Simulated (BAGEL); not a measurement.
# SiH2Se2 (SMILES [SiH2]1[Se][Se]1) at B3LYP/def2-SVP (density fitting with qzvpp-jkfit)

What is the energy change on altering one bond length of SiH2Se2 at B3LYP/def2-SVP (density fitting with qzvpp-jkfit)? 

The results are computed with BAGEL 1.2.2.

4 further runs of the same task are left out: 4 set aside as unsound or not needed.

### 1 The system as given

SiH2Se2 has 5 atoms, charge 0, and is taken as a singlet. SMILES: `[SiH2]1[Se][Se]1`. The shape is that of a PBE0-D4/def2-TZVP optimisation.

Bond lengths: Si1–Se2 2.240 Å, Si1–Se3 2.240 Å, Se2–Se3 2.424 Å, Si1–H4 1.478 Å, Si1–H5 1.478 Å. Angles: Si1–Se2–Se3 57.2°, Se2–Si1–Se3 65.5°, Si1–Se3–Se2 57.3°, Se2–Si1–H4 117.6°, Se2–Si1–H5 117.6°, Se3–Si1–H4 117.6°, Se3–Si1–H5 117.7°, H4–Si1–H5 113.0°.

### 2 The energy at B3LYP/def2-SVP (density fitting with qzvpp-jkfit)

The input, input.json:

```json
{ "bagel" : [

{
  "title" : "molecule",
  "basis" : "svp",
  "df_basis" : "qzvpp-jkfit",
  "angstrom" : true,
  "geometry" : [
    { "atom" : "Si", "xyz" : [   -0.285700,    0.210100,   -0.219600 ] },
    { "atom" : "Se", "xyz" : [    0.766600,   -0.161600,    1.722700 ] },
    { "atom" : "Se", "xyz" : [    1.269100,   -1.400500,   -0.298800 ] },
    { "atom" : "H", "xyz" : [   -1.702600,   -0.198700,   -0.321300 ] },
    { "atom" : "H", "xyz" : [    0.002500,    1.477000,   -0.924400 ] }
  ]
},
{
  "title" : "ks",
  "xc_func" : "b3lyp"
},
{
  "title" : "print",
  "file" : "orbitals.molden",
  "orbitals" : true
}

]}
```

Run with:

```console
$ BAGEL_NUM_THREADS=1 BAGEL input.json > input.out
```

Log:

```text
* using 1 threads per process

  ===============================================================
  ===============================================================

  *** Geometry ***

  { "atom" : "Si", "xyz" : [     -0.539895,      0.397031,     -0.414984 ] },
  { "atom" : "Se", "xyz" : [      1.448664,     -0.305380,      3.255431 ] },
  { "atom" : "Se", "xyz" : [      2.398251,     -2.646561,     -0.564650 ] },
  { "atom" : "H", "xyz" : [     -3.217448,     -0.375489,     -0.607169 ] },
  { "atom" : "H", "xyz" : [      0.004724,      2.791125,     -1.746863 ] },

  Number of auxiliary basis functions:      696

  Since a DF basis is specified, we compute 2- and 3-index integrals:
    o Being stored without compression. Storage requirement is 0.047 GB

  Number of basis functions:       92
  Number of electrons      :       84

    * METHOD: MOLECULE                             0.54

  *** Kohn-Sham DFT ***

    * Removing 8515 points whose weight is below 1.00e-10
    * Grid points: 66015

  === Nuclear Repulsion ===
   509.9885070595

       - DIIS with orbital gradients will be used.

  === KS iteration (b3lyp / svp) ===
      0      -5007.85992439          0.14822163           0.46
      1      -4790.27243251          0.40512488           0.43
      2      -4908.21690470          0.15940042           0.43
      3      -4816.75204097          0.23446984           0.44
      4      -5082.54303354          0.09533080           0.44
      5      -5091.84302888          0.04201756           0.44
      6      -5092.94751319          0.01751942           0.44
      7      -5093.07508906          0.01305974           0.45
      8      -5093.23239626          0.00386386           0.45
      9      -5093.24501956          0.00055314           0.44
     10      -5093.24520935          0.00026901           0.44
     11      -5093.24526420          0.00009763           0.44
     12      -5093.24526901          0.00000729           0.43
     13      -5093.24526905          0.00000413           0.42
     14      -5093.24526907          0.00000071           0.43
     15      -5093.24526907          0.00000031           0.42
     16      -5093.24526907          0.00000005           0.43
     17      -5093.24526907          0.00000001           0.45
     18      -5093.24526907          0.00000001           0.44
    * SCF iteration converged.

    * Permanent dipole moment:
           (    0.479383,    -0.364510,     0.342624) a.u.

    * METHOD: KS                                   8.59

    * METHOD: PRINT                                0.02

  ===============================================================
```

Wall time 9.3 s (1 thread of Arm Neoverse V1, shared host); peak memory 0.38 GiB.

### 3 The distorted shape at the same level

The input, calc.json:

```json
{ "bagel" : [

{
  "title" : "molecule",
  "basis" : "svp",
  "df_basis" : "qzvpp-jkfit",
  "angstrom" : true,
  "geometry" : [
    { "atom" : "Si", "xyz" : [      -0.073190,       0.271413,      -0.204347 ] },
    { "atom" : "Se", "xyz" : [       0.979110,      -0.100287,       1.737953 ] },
    { "atom" : "Se", "xyz" : [       1.481610,      -1.339187,      -0.283547 ] },
    { "atom" : "H", "xyz" : [      -1.702600,      -0.198700,      -0.321300 ] },
    { "atom" : "H", "xyz" : [       0.215010,       1.538313,      -0.909147 ] }
  ]
},

{
  "title" : "ks",
  "xc_func" : "b3lyp",
  "charge" : 0
},

{
  "title" : "print",
  "file" : "orbitals.molden",
  "orbitals" : true
}

]}
```

Run with:

```console
$ BAGEL_NUM_THREADS=1 BAGEL calc.json > calc.out
```

Log:

```text
* using 1 threads per process

  ===============================================================
  ===============================================================

  *** Geometry ***

  { "atom" : "Si", "xyz" : [     -0.138309,      0.512896,     -0.386160 ] },
  { "atom" : "Se", "xyz" : [      1.850250,     -0.189515,      3.284255 ] },
  { "atom" : "Se", "xyz" : [      2.799837,     -2.530697,     -0.535826 ] },
  { "atom" : "H", "xyz" : [     -3.217448,     -0.375489,     -0.607169 ] },
  { "atom" : "H", "xyz" : [      0.406310,      2.906990,     -1.718039 ] },

  Number of auxiliary basis functions:      696

  Since a DF basis is specified, we compute 2- and 3-index integrals:
    o Being stored without compression. Storage requirement is 0.047 GB

  Number of basis functions:       92
  Number of electrons      :       84

    * METHOD: MOLECULE                             0.53

  *** Kohn-Sham DFT ***

    * Removing 8370 points whose weight is below 1.00e-10
    * Grid points: 66160

  === Nuclear Repulsion ===
   508.7325803138

       - DIIS with orbital gradients will be used.

  === KS iteration (b3lyp / svp) ===
      0      -5008.02436104          0.14794827           0.50
      1      -4791.46221371          0.40317229           0.45
      2      -4908.68919316          0.15931569           0.46
      3      -4818.12357204          0.23219619           0.46
      4      -5083.14741972          0.09136526           0.46
      5      -5091.60650397          0.04520630           0.46
      6      -5092.97748892          0.01629949           0.45
      7      -5093.04163112          0.01388570           0.45
      8      -5093.22511684          0.00319171           0.46
      9      -5093.23333925          0.00071939           0.46
     10      -5093.23371233          0.00033769           0.45
     11      -5093.23380499          0.00008703           0.46
     12      -5093.23380789          0.00000776           0.46
     13      -5093.23380794          0.00000366           0.46
     14      -5093.23380795          0.00000041           0.46
     15      -5093.23380795          0.00000013           0.45
     16      -5093.23380795          0.00000005           0.45
     17      -5093.23380795          0.00000003           0.47
     18      -5093.23380795          0.00000001           0.47
    * SCF iteration converged.

    * Permanent dipole moment:
           (    0.358220,    -0.378545,     0.321114) a.u.

    * METHOD: KS                                   9.02

    * METHOD: PRINT                                0.02

  ===============================================================
```

Run time: 9.9 s. Hardware: 1 thread of Arm Neoverse V1, shared host; peak memory 0.38 GiB.

### 4 What came out

At B3LYP/def2-SVP (density fitting with qzvpp-jkfit):

| quantity | value |
| --- | --- |
| first shape: total energy | -5093.24527 Eh |
| first shape: dipole moment | 1.76 D |
| first shape: HOMO energy | -5.83 eV |
| first shape: LUMO energy | -2.31 eV |
| first shape: HOMO–LUMO gap | 3.51 eV |
| distorted shape: total energy | -5093.23381 Eh |
| distorted shape: dipole moment | 1.56 D |
| distorted shape: HOMO energy | -5.88 eV |
| distorted shape: LUMO energy | -2.37 eV |
| distorted shape: HOMO–LUMO gap | 3.51 eV |
| energy change with the Si1–H4 bond stretched from 1.478 to 1.700 Å | 0.312 eV |

What this shows: With the Si1–H4 bond stretched from 1.478 to 1.700 Å the energy rises by 0.31 eV (30.1 kJ/mol). The first shape isn't relaxed at this level, so the change isn't measured from a minimum.
